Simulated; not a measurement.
# In started on a Hf site and an O vacancy in orthorhombic Pca2_1 HfO2, 95 atoms, charge −1

Wanted: geometry and frontier levels of the defect cell, compared across PBEsol and HSE06.

Method: density functional theory, PAW datasets, plane waves.

## 1. Starting point

95 atoms (31 Hf, 1 In, 63 O); a = 10.457 Å, b = 10.035 Å, c = 10.083 Å, α = 90.00°, β = 90.00°, γ = 90.00°. All atoms were shaken off their sites by about 0.02 Å along each axis; atoms next to an added one may be pushed further to make room. Defect site 1: (0.516, 0.634, 0.624). Defect site 2: (0.434, 0.464, 0.555).

Steps to follow: (2) PBEsol relaxation at the single k point (¼, ¼, ¼), on 1 × NVIDIA GB200 with 8 threads of Arm Neoverse-V2; (3) HSE06 single point at the single k point (¼, ¼, ¼), on 1 × NVIDIA GB200 with 8 threads of Arm Neoverse-V2.

## 2. PBEsol relaxation in the fixed cell

Input file in.yaml:

```yaml
crystal:
  lattice:
    - [10.456577, 0.000000, 0.000000]
    - [0.000000, 10.034553, 0.000000]
    - [0.000000, 0.000000, 10.083143]
  atoms:
    - { symbol: Hf, position: [0.016156, 0.130935, 0.123997] }
    - { symbol: Hf, position: [0.017402, 0.134899, 0.620654] }
    - { symbol: Hf, position: [0.019027, 0.637423, 0.123629] }
    - { symbol: Hf, position: [0.017671, 0.634967, 0.624054] }
    - { symbol: Hf, position: [0.517138, 0.138149, 0.125658] }
    - { symbol: Hf, position: [0.513441, 0.129354, 0.626427] }
    - { symbol: Hf, position: [0.517215, 0.632516, 0.125305] }
    - { symbol: Hf, position: [0.483737, 0.369666, 0.374748] }
    - { symbol: Hf, position: [0.481894, 0.367213, 0.874945] }
    - { symbol: Hf, position: [0.485705, 0.865639, 0.373258] }
    - { symbol: Hf, position: [0.483938, 0.865571, 0.871709] }
    - { symbol: Hf, position: [0.983688, 0.363547, 0.372223] }
    - { symbol: Hf, position: [0.984308, 0.367553, 0.872795] }
    - { symbol: Hf, position: [0.985816, 0.867869, 0.376504] }
    - { symbol: Hf, position: [0.985359, 0.867506, 0.871911] }
    - { symbol: Hf, position: [0.264321, 0.365969, 0.121868] }
    - { symbol: Hf, position: [0.264217, 0.362518, 0.622331] }
    - { symbol: Hf, position: [0.269002, 0.866315, 0.121551] }
    - { symbol: Hf, position: [0.266375, 0.865509, 0.621227] }
    - { symbol: Hf, position: [0.765387, 0.365628, 0.123272] }
    - { symbol: Hf, position: [0.762104, 0.366200, 0.624657] }
    - { symbol: Hf, position: [0.767480, 0.867659, 0.121338] }
    - { symbol: Hf, position: [0.768652, 0.865784, 0.625226] }
    - { symbol: Hf, position: [0.232464, 0.136249, 0.372350] }
    - { symbol: Hf, position: [0.232827, 0.134276, 0.876758] }
    - { symbol: Hf, position: [0.236105, 0.634580, 0.377389] }
    - { symbol: Hf, position: [0.235587, 0.634902, 0.870282] }
    - { symbol: Hf, position: [0.732286, 0.137731, 0.372023] }
    - { symbol: Hf, position: [0.738293, 0.133905, 0.872351] }
    - { symbol: Hf, position: [0.735021, 0.634189, 0.376265] }
    - { symbol: Hf, position: [0.735580, 0.638317, 0.875939] }
    - { symbol: In, position: [0.515993, 0.636860, 0.624403] }
    - { symbol: O, position: [0.181180, 0.037286, 0.054861] }
    - { symbol: O, position: [0.183531, 0.032893, 0.552378] }
    - { symbol: O, position: [0.182033, 0.538743, 0.052873] }
    - { symbol: O, position: [0.183670, 0.534677, 0.550706] }
    - { symbol: O, position: [0.686639, 0.034356, 0.054999] }
    - { symbol: O, position: [0.685087, 0.033781, 0.554655] }
    - { symbol: O, position: [0.683674, 0.537690, 0.055029] }
    - { symbol: O, position: [0.683732, 0.538003, 0.554292] }
    - { symbol: O, position: [0.315850, 0.464157, 0.303013] }
    - { symbol: O, position: [0.316679, 0.467035, 0.803523] }
    - { symbol: O, position: [0.318446, 0.964023, 0.302145] }
    - { symbol: O, position: [0.317769, 0.967713, 0.804966] }
    - { symbol: O, position: [0.818594, 0.463800, 0.308398] }
    - { symbol: O, position: [0.814577, 0.464671, 0.804231] }
    - { symbol: O, position: [0.814634, 0.965334, 0.306008] }
    - { symbol: O, position: [0.815361, 0.963965, 0.803142] }
    - { symbol: O, position: [0.434461, 0.464260, 0.056852] }
    - { symbol: O, position: [0.434792, 0.963204, 0.058044] }
    - { symbol: O, position: [0.432926, 0.964150, 0.554812] }
    - { symbol: O, position: [0.931273, 0.467747, 0.056947] }
    - { symbol: O, position: [0.933188, 0.465362, 0.553430] }
    - { symbol: O, position: [0.933368, 0.964512, 0.051844] }
    - { symbol: O, position: [0.931855, 0.966155, 0.555199] }
    - { symbol: O, position: [0.066074, 0.036306, 0.302119] }
    - { symbol: O, position: [0.068972, 0.039921, 0.801338] }
    - { symbol: O, position: [0.064075, 0.533725, 0.305360] }
    - { symbol: O, position: [0.063993, 0.537142, 0.804621] }
    - { symbol: O, position: [0.565369, 0.033679, 0.303694] }
    - { symbol: O, position: [0.564834, 0.033951, 0.804394] }
    - { symbol: O, position: [0.570739, 0.535055, 0.305752] }
    - { symbol: O, position: [0.565197, 0.533510, 0.809715] }
    - { symbol: O, position: [0.383112, 0.231978, 0.249904] }
    - { symbol: O, position: [0.384491, 0.230065, 0.749419] }
    - { symbol: O, position: [0.384607, 0.730079, 0.250474] }
    - { symbol: O, position: [0.382192, 0.729350, 0.752086] }
    - { symbol: O, position: [0.883412, 0.229925, 0.251631] }
    - { symbol: O, position: [0.881108, 0.231478, 0.749469] }
    - { symbol: O, position: [0.883094, 0.728013, 0.249757] }
    - { symbol: O, position: [0.881243, 0.729526, 0.747899] }
    - { symbol: O, position: [0.130746, 0.268283, 0.249810] }
    - { symbol: O, position: [0.134679, 0.270503, 0.748358] }
    - { symbol: O, position: [0.131717, 0.771268, 0.248364] }
    - { symbol: O, position: [0.133737, 0.770256, 0.747020] }
    - { symbol: O, position: [0.633325, 0.271855, 0.249054] }
    - { symbol: O, position: [0.630698, 0.265728, 0.747755] }
    - { symbol: O, position: [0.635788, 0.767194, 0.249042] }
    - { symbol: O, position: [0.631617, 0.772463, 0.749313] }
    - { symbol: O, position: [0.117841, 0.269930, 0.500320] }
    - { symbol: O, position: [0.116415, 0.268491, 0.998598] }
    - { symbol: O, position: [0.116819, 0.768283, 0.501311] }
    - { symbol: O, position: [0.115596, 0.770846, 0.001935] }
    - { symbol: O, position: [0.617722, 0.268829, 0.501206] }
    - { symbol: O, position: [0.617839, 0.265269, 0.997963] }
    - { symbol: O, position: [0.614180, 0.766993, 0.503942] }
    - { symbol: O, position: [0.615135, 0.766420, 0.999535] }
    - { symbol: O, position: [0.365524, 0.229265, 0.498866] }
    - { symbol: O, position: [0.367694, 0.229880, 0.997986] }
    - { symbol: O, position: [0.368141, 0.730025, 0.499714] }
    - { symbol: O, position: [0.368920, 0.729559, 0.000168] }
    - { symbol: O, position: [0.869573, 0.231361, 0.498540] }
    - { symbol: O, position: [0.865915, 0.231655, 0.001445] }
    - { symbol: O, position: [0.866541, 0.729384, 0.498839] }
    - { symbol: O, position: [0.864123, 0.731492, 0.997391] }
  symmetry: { detect: false }
kpoints:
  mp_grid: { grid: [1, 1, 1], shift: [0.25, 0.25, 0.25] }
hamiltonian:
  xc: pbesol
total_charge: -1
scf:
  occupations: { method: fermi_dirac, width: 0.01 }
relax:
  f_tol: 0.03
  max_steps: 80
  escape_saddle: false
  adjacent_minimum: "off"
output:
  forces: true
  eigenvalues: true
  populations: true
  charged_corrections: { epsilon: 28 }
```

Command:

```
> dft run in.yaml --threads 8 --pin off --max-ram 118750MiB --runs-dir r --events-out ev --progress --plain --backend cuda --devices 0, --max-vram 170GiB
```

The log of this run was not kept. Its report gave:

```tsv
item	value
plane waves	20751
k points	1
bands	719
electrons	1198
SCF iterations of the last step	7
free energy (eV)	-524549.2659
E at zero smearing (eV)	-524549.2659
Fermi energy (eV)	17.562
largest force (eV/Å)	0.037 on atom 67
monopole term (eV)	0.072
```

Wall time 8.9 s (1 × NVIDIA GB200 with 8 threads of Arm Neoverse-V2, shared host); peak host memory 2.1 GiB.

Step by step:

```tsv
accepted step	energy change (eV)	largest force component (eV/Å)	SCF cycles
1	0.000	2.899	8
2	-1.558	1.673	7
3	-2.208	0.932	6
4	-2.484	0.311	5
5	-2.533	0.291	7
6	-2.553	0.058	5
7	-2.555	0.038	7
8	-2.556	0.028	7
```

Largest shifts, less the median shift:

```tsv
atom	shift (Å)	dx	dy	dz
In32	0.684	-0.328	-0.597	-0.063
O86	0.227	0.116	0.150	-0.125
O90	0.204	-0.108	0.136	-0.107
O88	0.192	0.003	0.191	0.014
O63	0.168	-0.007	0.014	0.167
Hf8	0.116	0.028	-0.059	-0.096
Hf17	0.106	-0.069	0.026	0.077
Hf23	0.098	-0.082	-0.036	-0.040
```

Distances from the placed atom In32:

```tsv
atom	before (Å)	after (Å)	own shift (Å)
O67	2.116	2.272	0.088
O40	2.135	2.286	0.080
O63	2.198	2.299	0.171
O90	2.201	2.497	0.199
O86	2.058	2.830	0.229
O79	2.214	2.867	0.056
O42	3.242	2.883	0.092
O36	3.699	3.169	0.096
```

At the single k point (¼, ¼, ¼) the filled levels end at 16.129 eV and the empty ones begin at 18.995 eV, a spacing of 2.87 eV. This point lies off Γ, so the spacing can exceed the gap by much.

## 3. HSE06 single point

Input file in.yaml:

```yaml
crystal:
  lattice:
    - [10.456577, 0.000000, 0.000000]
    - [0.000000, 10.034553, 0.000000]
    - [0.000000, 0.000000, 10.083143]
  atoms:
    - { symbol: Hf, position: [0.016768, 0.133617, 0.124497] }
    - { symbol: Hf, position: [0.013838, 0.131926, 0.623415] }
    - { symbol: Hf, position: [0.017181, 0.635414, 0.123060] }
    - { symbol: Hf, position: [0.016348, 0.635495, 0.622773] }
    - { symbol: Hf, position: [0.516862, 0.129154, 0.123488] }
    - { symbol: Hf, position: [0.517135, 0.136441, 0.625358] }
    - { symbol: Hf, position: [0.518661, 0.633961, 0.120803] }
    - { symbol: Hf, position: [0.487067, 0.363833, 0.365599] }
    - { symbol: Hf, position: [0.483141, 0.363770, 0.878950] }
    - { symbol: Hf, position: [0.485162, 0.863385, 0.375682] }
    - { symbol: Hf, position: [0.485831, 0.859928, 0.865434] }
    - { symbol: Hf, position: [0.983572, 0.367431, 0.373751] }
    - { symbol: Hf, position: [0.982812, 0.367126, 0.874704] }
    - { symbol: Hf, position: [0.983324, 0.866383, 0.372996] }
    - { symbol: Hf, position: [0.982144, 0.866376, 0.872160] }
    - { symbol: Hf, position: [0.265816, 0.367165, 0.124875] }
    - { symbol: Hf, position: [0.258311, 0.365162, 0.630276] }
    - { symbol: Hf, position: [0.269837, 0.866401, 0.121578] }
    - { symbol: Hf, position: [0.266984, 0.865905, 0.622283] }
    - { symbol: Hf, position: [0.767988, 0.368223, 0.125248] }
    - { symbol: Hf, position: [0.768074, 0.368477, 0.623937] }
    - { symbol: Hf, position: [0.766782, 0.864813, 0.122588] }
    - { symbol: Hf, position: [0.761448, 0.862229, 0.621569] }
    - { symbol: Hf, position: [0.235140, 0.134008, 0.375602] }
    - { symbol: Hf, position: [0.234210, 0.130941, 0.874753] }
    - { symbol: Hf, position: [0.234736, 0.636448, 0.370941] }
    - { symbol: Hf, position: [0.234077, 0.636896, 0.871142] }
    - { symbol: Hf, position: [0.733663, 0.132566, 0.375331] }
    - { symbol: Hf, position: [0.733492, 0.133842, 0.873482] }
    - { symbol: Hf, position: [0.730628, 0.636205, 0.376826] }
    - { symbol: Hf, position: [0.730683, 0.635955, 0.870553] }
    - { symbol: In, position: [0.485312, 0.577376, 0.618480] }
    - { symbol: O, position: [0.183820, 0.035217, 0.054336] }
    - { symbol: O, position: [0.184360, 0.038305, 0.554868] }
    - { symbol: O, position: [0.185752, 0.537529, 0.056605] }
    - { symbol: O, position: [0.190833, 0.537558, 0.555885] }
    - { symbol: O, position: [0.685546, 0.035860, 0.055353] }
    - { symbol: O, position: [0.685628, 0.041360, 0.558521] }
    - { symbol: O, position: [0.688184, 0.538349, 0.059723] }
    - { symbol: O, position: [0.690551, 0.534569, 0.552958] }
    - { symbol: O, position: [0.317681, 0.464125, 0.309123] }
    - { symbol: O, position: [0.313585, 0.461759, 0.810322] }
    - { symbol: O, position: [0.317251, 0.967995, 0.299337] }
    - { symbol: O, position: [0.317586, 0.963654, 0.803859] }
    - { symbol: O, position: [0.817278, 0.464820, 0.305935] }
    - { symbol: O, position: [0.817647, 0.465382, 0.804776] }
    - { symbol: O, position: [0.816290, 0.965329, 0.303897] }
    - { symbol: O, position: [0.817327, 0.966115, 0.805862] }
    - { symbol: O, position: [0.435440, 0.459849, 0.062403] }
    - { symbol: O, position: [0.435339, 0.962990, 0.050783] }
    - { symbol: O, position: [0.431872, 0.972965, 0.551310] }
    - { symbol: O, position: [0.936263, 0.464196, 0.055678] }
    - { symbol: O, position: [0.939022, 0.463049, 0.556175] }
    - { symbol: O, position: [0.935299, 0.964090, 0.055310] }
    - { symbol: O, position: [0.932815, 0.964409, 0.553025] }
    - { symbol: O, position: [0.067180, 0.037415, 0.306263] }
    - { symbol: O, position: [0.066753, 0.035537, 0.804265] }
    - { symbol: O, position: [0.066503, 0.536747, 0.304600] }
    - { symbol: O, position: [0.067582, 0.535233, 0.803419] }
    - { symbol: O, position: [0.566628, 0.036555, 0.305396] }
    - { symbol: O, position: [0.565389, 0.037958, 0.805046] }
    - { symbol: O, position: [0.565652, 0.536367, 0.304842] }
    - { symbol: O, position: [0.565187, 0.534958, 0.826646] }
    - { symbol: O, position: [0.384253, 0.228891, 0.249539] }
    - { symbol: O, position: [0.380926, 0.229744, 0.749651] }
    - { symbol: O, position: [0.383628, 0.729187, 0.245351] }
    - { symbol: O, position: [0.377765, 0.727712, 0.744805] }
    - { symbol: O, position: [0.883921, 0.229983, 0.249995] }
    - { symbol: O, position: [0.883722, 0.229898, 0.750425] }
    - { symbol: O, position: [0.883233, 0.731019, 0.248538] }
    - { symbol: O, position: [0.882561, 0.730192, 0.747123] }
    - { symbol: O, position: [0.134664, 0.270196, 0.251532] }
    - { symbol: O, position: [0.131490, 0.268885, 0.751457] }
    - { symbol: O, position: [0.133397, 0.772285, 0.247574] }
    - { symbol: O, position: [0.130216, 0.772038, 0.747559] }
    - { symbol: O, position: [0.634010, 0.270254, 0.249891] }
    - { symbol: O, position: [0.632885, 0.273696, 0.750381] }
    - { symbol: O, position: [0.632021, 0.769354, 0.245414] }
    - { symbol: O, position: [0.635311, 0.775024, 0.752402] }
    - { symbol: O, position: [0.114917, 0.270109, 0.501569] }
    - { symbol: O, position: [0.117064, 0.270365, 0.000670] }
    - { symbol: O, position: [0.115030, 0.769777, 0.498219] }
    - { symbol: O, position: [0.118574, 0.770522, 0.997461] }
    - { symbol: O, position: [0.614005, 0.274243, 0.499951] }
    - { symbol: O, position: [0.617148, 0.268852, 0.001661] }
    - { symbol: O, position: [0.625889, 0.782016, 0.491899] }
    - { symbol: O, position: [0.618266, 0.771825, 0.998655] }
    - { symbol: O, position: [0.366458, 0.248366, 0.500588] }
    - { symbol: O, position: [0.365815, 0.228334, 0.001281] }
    - { symbol: O, position: [0.358427, 0.743654, 0.489460] }
    - { symbol: O, position: [0.369983, 0.728285, 0.996060] }
    - { symbol: O, position: [0.866213, 0.231317, 0.499399] }
    - { symbol: O, position: [0.867077, 0.230606, 0.000038] }
    - { symbol: O, position: [0.870044, 0.728391, 0.498490] }
    - { symbol: O, position: [0.868121, 0.729734, 0.997811] }
  symmetry: { detect: false }
kpoints:
  mp_grid: { grid: [1, 1, 1], shift: [0.25, 0.25, 0.25] }
hamiltonian:
  xc: hse06
total_charge: -1
scf:
  occupations: { method: fermi_dirac, width: 0.01 }
output:
  forces: true
  eigenvalues: true
  populations: true
  charged_corrections: { epsilon: 28 }
  eigenstates: { kpoints: [[0.25, 0.25, 0.25]], e_range: [-6.0, 6.0], localisation: true }
```

Command:

```
> dft run in.yaml --threads 8 --pin off --max-ram 118750MiB --runs-dir r --events-out ev --progress --plain --backend cuda --devices 0, --max-vram 170GiB
```

The log of this run was not kept. Its report gave:

```tsv
item	value
plane waves	20751
k points	1
bands	719
electrons	1198
SCF iterations	24
outer exchange loops	3
free energy (eV)	-528864.7889
E at zero smearing (eV)	-528864.7889
Fermi energy (eV)	17.746
largest force (eV/Å)	0.199 on atom 32
monopole term (eV)	0.072
```

It took 50 s on 1 × NVIDIA GB200 with 8 threads of Arm Neoverse-V2, shared host; peak host memory 5 GiB.

At the single k point (¼, ¼, ¼) the filled levels end at 15.774 eV and the empty ones begin at 19.719 eV, a spacing of 3.95 eV. This point lies off Γ, so the spacing can exceed the gap by much.

The states next to the gap (eigenstates.tsv), from the top filled level:

```tsv
level (eV)	spin	filling	atoms sharing it	main element	its share	largest atom
0.00	both	2.00	6.2	O	0.46	In32 (0.37)
3.95	both	0.00	17.5	Hf	0.50	Hf17 (0.15)
4.12	both	0.00	22.7	Hf	0.51	Hf8 (0.12)
4.18	both	0.00	48.4	Hf	0.60	–
4.25	both	0.00	45.6	Hf	0.60	–
4.33	both	0.00	52.1	Hf	0.60	–
4.38	both	0.00	51.4	Hf	0.61	–
4.42	both	0.00	57.8	Hf	0.60	–
```

The largest force by HSE06 is 0.20 eV/Å, on In32: the geometry is not this level's minimum.

## 4. Outcome

```
             level         time  top filled to lowest empty (eV)
PBEsol, relaxation  8.9 s (GPU)                             2.87
             HSE06   50 s (GPU)                             3.95
```

```
     quantity                             value
   relaxation  8 recorded steps, 2.56 eV gained
largest shift                     0.68 Å (In32)
```

**In words.** The relaxation lowers the energy by 2.56 eV; the largest shift is 0.68 Å (In32). At the same k points, PBEsol gives a spacing 1.08 eV smaller than the 3.95 eV of HSE06. In a defect cell this spacing can involve defect levels, so it need not be the gap.
